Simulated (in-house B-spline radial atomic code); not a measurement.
**Se¹⁴⁺: excited configurations**

Aim: the energies of several excited configurations of Se¹⁴⁺ above a reference configuration, each from its own self-consistent run.

The numbers are computed with in-house B-spline radial atomic code version 1 (Dirac-Hartree-Fock, average of configuration, Fermi nucleus, basis-set limit), except any that are marked as measured or tabulated.

### 1 Starting point

- element: selenium (Z = 34)
- charge: +14
- electrons: 20
- configuration: [Ar] 3d2
- Hamiltonian: Dirac-Coulomb
- nucleus: Fermi, rms radius 4.140 fm

The outer shells:

[Ar] 3d2
```
[Ar] core
3d [↑ ][↑ ][  ][  ][  ]
```

The boxes draw the filling by Hund's rule, which heavy ions in jj coupling don't follow; these runs average over all states of the configuration.

The run's settings:

```ini
Z = 34
electrons = 20.0
configuration = [Ar] 3d2
hamiltonian = dirac
method = hf
spin_polarised = False
nucleus = fermi
rms_radius = 4.14
mass_number = 80
atomic_mass = 79.916521761
speed_of_light = 137.035999084
```

The reference is known from an earlier run: -2336.461634 hartree in all. Up to eight levels, counted from the top:

| orbital | occupation | energy (eV) | <r> (bohr) |
| --- | --- | --- | --- |
| 2s1/2 | 2 | -2153.17 | 0.1941 |
| 2p1/2 | 2 | -1972.51 | 0.1675 |
| 2p3/2 | 4 | -1930.18 | 0.1711 |
| 3s1/2 | 2 | -638.02 | 0.5220 |
| 3p1/2 | 2 | -570.85 | 0.5162 |
| 3p3/2 | 4 | -562.98 | 0.5230 |
| 3d3/2 | 0.8 | -471.67 | 0.4839 |
| 3d5/2 | 1.2 | -470.28 | 0.4858 |

### 2 Configuration [Ne] 3s2 3p5 3d2 6s1

Changes to the settings of step 1:

```diff
@@ -2,3 +2,3 @@
 electrons = 20.0
-configuration = [Ar] 3d2
+configuration = [Ne] 3s2 3p5 3d2 6s1
 hamiltonian = dirac
```

The program writes no log. Results of the run, from its result record (rounded, main fields):

```text
{
  "status": "converged",
  "iterations": 8,
  "energy [hartree]": {"total": -2319.74510119, "kinetic": 2379.34725042, "nuclear": -5246.71824217, "coulomb": 615.677427478, "exact_exchange": -68.0515369186},
  "breit [hartree]": {"gaunt": 1.266866, "retardation": -0.1177846, "frequency_dependence": -0.005387514},
  "qed [hartree]": {"self_energy": 0.8698933, "uehling": -0.08634647, "wichmann_kroll": 0.0008779537},
  "recoil [hartree]": 0.01210397,
  "total_with_corrections [hartree]": -2317.80487803,
  "orbitals [hartree, bohr; first row names the columns]": [
    ["name", "occ", "eps", "<r>"],
    ["1s1/2", 2.0, -486.7839, 0.044068],
    ["2s1/2", 2.0, -80.640051, 0.19382],
    ["2p1/2", 2.0, -74.017561, 0.16751],
    ["2p3/2", 4.0, -72.457792, 0.17115],
    ["3s1/2", 2.0, -24.454235, 0.51699],
    ["3p1/2", 1.6667, -22.112127, 0.50936],
    ["3p3/2", 3.3333, -21.816318, 0.51588],
    ["3d3/2", 0.8, -18.484504, 0.47467],
    ["3d5/2", 1.2, -18.431812, 0.47653],
    ["6s1/2", 1.0, -4.0161606, 2.8122]
  ],
  "sum_r [bohr^k]": {"-1": 154.3157, "1": 8.861689, "2": 11.78408},
  "energy_minus_base [hartree]": 16.7165323,
  "energy_minus_base_with_corrections [hartree]": 16.7067773
}
```

Wall time 0.8 s (1 thread, shared host).

energy_minus_base is the energy less that of the reference run.

### 3 [Ne] 3s2 3p5 3d2 6d1

Changes to the settings of step 2:

```diff
@@ -2,3 +2,3 @@
 electrons = 20.0
-configuration = [Ne] 3s2 3p5 3d2 6s1
+configuration = [Ne] 3s2 3p5 3d2 6d1
 hamiltonian = dirac
```

Results of the run:

```text
{
  "status": "converged",
  "iterations": 8,
  "energy [hartree]": {"total": -2319.22158266, "kinetic": 2378.76540716, "nuclear": -5245.33294455, "coulomb": 615.381563472, "exact_exchange": -68.0356087414},
  "breit [hartree]": {"gaunt": 1.266426, "retardation": -0.1177808, "frequency_dependence": -0.005389976},
  "qed [hartree]": {"self_energy": 0.8693294, "uehling": -0.08629494, "wichmann_kroll": 0.0008774325},
  "recoil [hartree]": 0.01209327,
  "total_with_corrections [hartree]": -2317.28232187,
  "orbitals [hartree, bohr; first row names the columns]": [
    ["name", "occ", "eps", "<r>"],
    ["1s1/2", 2.0, -486.80596, 0.044068],
    ["2s1/2", 2.0, -80.649616, 0.19383],
    ["2p1/2", 2.0, -74.03067, 0.16751],
    ["2p3/2", 4.0, -72.470814, 0.17116],
    ["3s1/2", 2.0, -24.466679, 0.51717],
    ["3p1/2", 1.6667, -22.127816, 0.50944],
    ["3p3/2", 3.3333, -21.832112, 0.51597],
    ["3d3/2", 0.8, -18.501548, 0.47434],
    ["3d5/2", 1.2, -18.448874, 0.47619],
    ["6d3/2", 0.4, -3.4954834, 3.0282],
    ["6d5/2", 0.6, -3.4917404, 3.0317]
  ],
  "sum_r [bohr^k]": {"-1": 154.275, "1": 9.0799, "2": 13.31261},
  "energy_minus_base [hartree]": 17.2400509,
  "energy_minus_base_with_corrections [hartree]": 17.2293335
}
```

Run time: 0.84 s. Hardware: 1 thread, shared host.

### 4 Configuration [Ne] 3s2 3p5 3d2 5g1

Changes to the settings of step 3:

```diff
@@ -2,3 +2,3 @@
 electrons = 20.0
-configuration = [Ne] 3s2 3p5 3d2 6d1
+configuration = [Ne] 3s2 3p5 3d2 5g1
 hamiltonian = dirac
```

Results of the run:

```text
{
  "status": "converged",
  "iterations": 9,
  "energy [hartree]": {"total": -2320.24161513, "kinetic": 2379.78667913, "nuclear": -5250.51662249, "coulomb": 618.499036517, "exact_exchange": -68.0107082933},
  "breit [hartree]": {"gaunt": 1.266114, "retardation": -0.1176959, "frequency_dependence": -0.005391357},
  "qed [hartree]": {"self_energy": 0.8693643, "uehling": -0.08629807, "wichmann_kroll": 0.0008774643},
  "recoil [hartree]": 0.01210916,
  "total_with_corrections [hartree]": -2318.3025359,
  "orbitals [hartree, bohr; first row names the columns]": [
    ["name", "occ", "eps", "<r>"],
    ["1s1/2", 2.0, -486.65542, 0.044068],
    ["2s1/2", 2.0, -80.49486, 0.19381],
    ["2p1/2", 2.0, -73.877094, 0.16749],
    ["2p3/2", 4.0, -72.317027, 0.17114],
    ["3s1/2", 2.0, -24.287163, 0.51691],
    ["3p1/2", 1.6667, -21.948937, 0.50913],
    ["3p3/2", 3.3333, -21.652807, 0.51566],
    ["3d3/2", 0.8, -18.324642, 0.47436],
    ["3d5/2", 1.2, -18.271849, 0.47621],
    ["5g7/2", 0.44444, -4.5128712, 1.8206],
    ["5g9/2", 0.55556, -4.5123601, 1.8209]
  ],
  "sum_r [bohr^k]": {"-1": 154.4275, "1": 7.868232, "2": 6.584192},
  "energy_minus_base [hartree]": 16.2200184,
  "energy_minus_base_with_corrections [hartree]": 16.2091195
}
```

Run time: 1.1 s. Hardware: 1 thread, shared host.

### 5 [Ne] 3s2 3p5 3d3

Changes to the settings of step 4:

```diff
@@ -2,3 +2,3 @@
 electrons = 20.0
-configuration = [Ne] 3s2 3p5 3d2 5g1
+configuration = [Ne] 3s2 3p5 3d3
 hamiltonian = dirac
```

Results of the run:

```text
{
  "status": "converged",
  "iterations": 9,
  "energy [hartree]": {"total": -2332.8478043, "kinetic": 2392.30556207, "nuclear": -5299.32223475, "coulomb": 643.417386851, "exact_exchange": -69.2485184693},
  "breit [hartree]": {"gaunt": 1.268942, "retardation": -0.1183708, "frequency_dependence": -0.005368275},
  "qed [hartree]": {"self_energy": 0.8687107, "uehling": -0.08624216, "wichmann_kroll": 0.0008768953},
  "recoil [hartree]": 0.01209022,
  "total_with_corrections [hartree]": -2330.90716515,
  "orbitals [hartree, bohr; first row names the columns]": [
    ["name", "occ", "eps", "<r>"],
    ["1s1/2", 2.0, -485.18482, 0.044066],
    ["2s1/2", 2.0, -79.036158, 0.19403],
    ["2p1/2", 2.0, -72.411158, 0.16771],
    ["2p3/2", 4.0, -70.853107, 0.17138],
    ["3s1/2", 2.0, -23.293939, 0.52309],
    ["3p1/2", 1.6667, -20.962814, 0.51653],
    ["3p3/2", 3.3333, -20.675915, 0.52328],
    ["3d3/2", 1.2, -17.215752, 0.48546],
    ["3d5/2", 1.8, -17.165399, 0.48741]
  ],
  "sum_r [bohr^k]": {"-1": 155.8629, "1": 6.608326, "2": 3.329751},
  "energy_minus_base [hartree]": 3.61382923,
  "energy_minus_base_with_corrections [hartree]": 3.6044902
}
```

It took 0.53 s on 1 thread, shared host.

Radial density 4πr²n(r) and radial functions P(r) = rR(r):

| r (bohr) | 4πr²n | 3p3/2 | 3d5/2 |
| --- | --- | --- | --- |
| 0.00274 | 2.512 | 0.0038 | 0.0000 |
| 0.00386 | 4.522 | 0.0073 | 0.0000 |
| 0.00544 | 7.897 | 0.0140 | 0.0001 |
| 0.00766 | 13.18 | 0.0266 | 0.0003 |
| 0.0108 | 20.74 | 0.0499 | 0.0009 |
| 0.0152 | 29.90 | 0.0912 | 0.0024 |
| 0.0214 | 38.39 | 0.1619 | 0.0062 |
| 0.0301 | 42.34 | 0.2747 | 0.0156 |
| 0.0424 | 39.57 | 0.4394 | 0.0381 |
| 0.0597 | 34.81 | 0.6421 | 0.0888 |
| 0.0841 | 37.97 | 0.8189 | 0.1944 |
| 0.118 | 47.74 | 0.8313 | 0.3877 |
| 0.167 | 45.37 | 0.4938 | 0.7028 |
| 0.235 | 27.55 | -0.2453 | 1.0924 |
| 0.331 | 20.68 | -1.1121 | 1.4094 |
| 0.466 | 23.35 | -1.5280 | 1.4210 |
| 0.656 | 13.18 | -1.1911 | 1.0346 |
| 0.924 | 2.479 | -0.5181 | 0.4830 |
| 1.30 | 0.1155 | -0.1081 | 0.1214 |
| 1.83 | 0.0008462 | -0.0082 | 0.0126 |

Clear maxima of the radial density (full grid of the record): 0.030, 0.14, 0.47 bohr.

### 6 Run with [Ne] 3s2 3p5 3d2 6g1

Changes to the settings of step 5:

```diff
@@ -2,3 +2,3 @@
 electrons = 20.0
-configuration = [Ne] 3s2 3p5 3d3
+configuration = [Ne] 3s2 3p5 3d2 6g1
 hamiltonian = dirac
```

Results of the run:

```text
{
  "status": "converged",
  "iterations": 9,
  "energy [hartree]": {"total": -2318.86535478, "kinetic": 2378.41016914, "nuclear": -5244.27237377, "coulomb": 615.007090372, "exact_exchange": -68.010240521},
  "breit [hartree]": {"gaunt": 1.266116, "retardation": -0.1176962, "frequency_dependence": -0.005391377},
  "qed [hartree]": {"self_energy": 0.8693647, "uehling": -0.08629809, "wichmann_kroll": 0.0008774645},
  "recoil [hartree]": 0.01209968,
  "total_with_corrections [hartree]": -2316.926283,
  "orbitals [hartree, bohr; first row names the columns]": [
    ["name", "occ", "eps", "<r>"],
    ["1s1/2", 2.0, -486.83909, 0.044068],
    ["2s1/2", 2.0, -80.678607, 0.19381],
    ["2p1/2", 2.0, -74.060829, 0.16749],
    ["2p3/2", 4.0, -72.500764, 0.17114],
    ["3s1/2", 2.0, -24.470996, 0.5169],
    ["3p1/2", 1.6667, -22.132743, 0.50912],
    ["3p3/2", 3.3333, -21.836606, 0.51564],
    ["3d3/2", 0.8, -18.508421, 0.47434],
    ["3d5/2", 1.2, -18.455625, 0.47619],
    ["6g7/2", 0.44444, -3.1364857, 2.9135],
    ["6g9/2", 0.55556, -3.1361912, 2.9139]
  ],
  "sum_r [bohr^k]": {"-1": 154.2438, "1": 8.961063, "2": 12.52931},
  "energy_minus_base [hartree]": 17.5962788,
  "energy_minus_base_with_corrections [hartree]": 17.5853724
}
```

It took 1.2 s on 1 thread, shared host.

### 7 Energies above the reference

| net move | configuration | energy above the reference (eV) | with Breit, QED, recoil (eV) | largest <r> (bohr) |
| --- | --- | --- | --- | --- |
| 3p → 3d | [Ne] 3s2 3p5 3d3 | 98.337 | 98.083 | 0.523 |
| 3p → 5g | [Ne] 3s2 3p5 3d2 5g1 | 441.37 | 441.07 | 1.82 |
| 3p → 6s | [Ne] 3s2 3p5 3d2 6s1 | 454.88 | 454.61 | 2.81 |
| 3p → 6d | [Ne] 3s2 3p5 3d2 6d1 | 469.13 | 468.83 | 3.03 |
| 3p → 6g | [Ne] 3s2 3p5 3d2 6g1 | 478.82 | 478.52 | 2.91 |

Quantum defects of the promoted electron, δ = n − ζ/√(−2ε) with ζ = 15 and ε its orbital energy in hartree:

| promotion | δ |
| --- | --- |
| 3p → 5g | 0.007 |
| 3p → 6s | 0.707 |
| 3p → 6d | 0.325 |
| 3p → 6g | 0.011 |

What this shows: The lowest of them is 3p → 3d at 98.337 eV and the highest 3p → 6g at 478.82 eV. Two partly filled shells share a symmetry and can mix in the average, which may lower the energy, for: 3p → 6d. These are averages over configurations, without correlation, not spectroscopic levels.
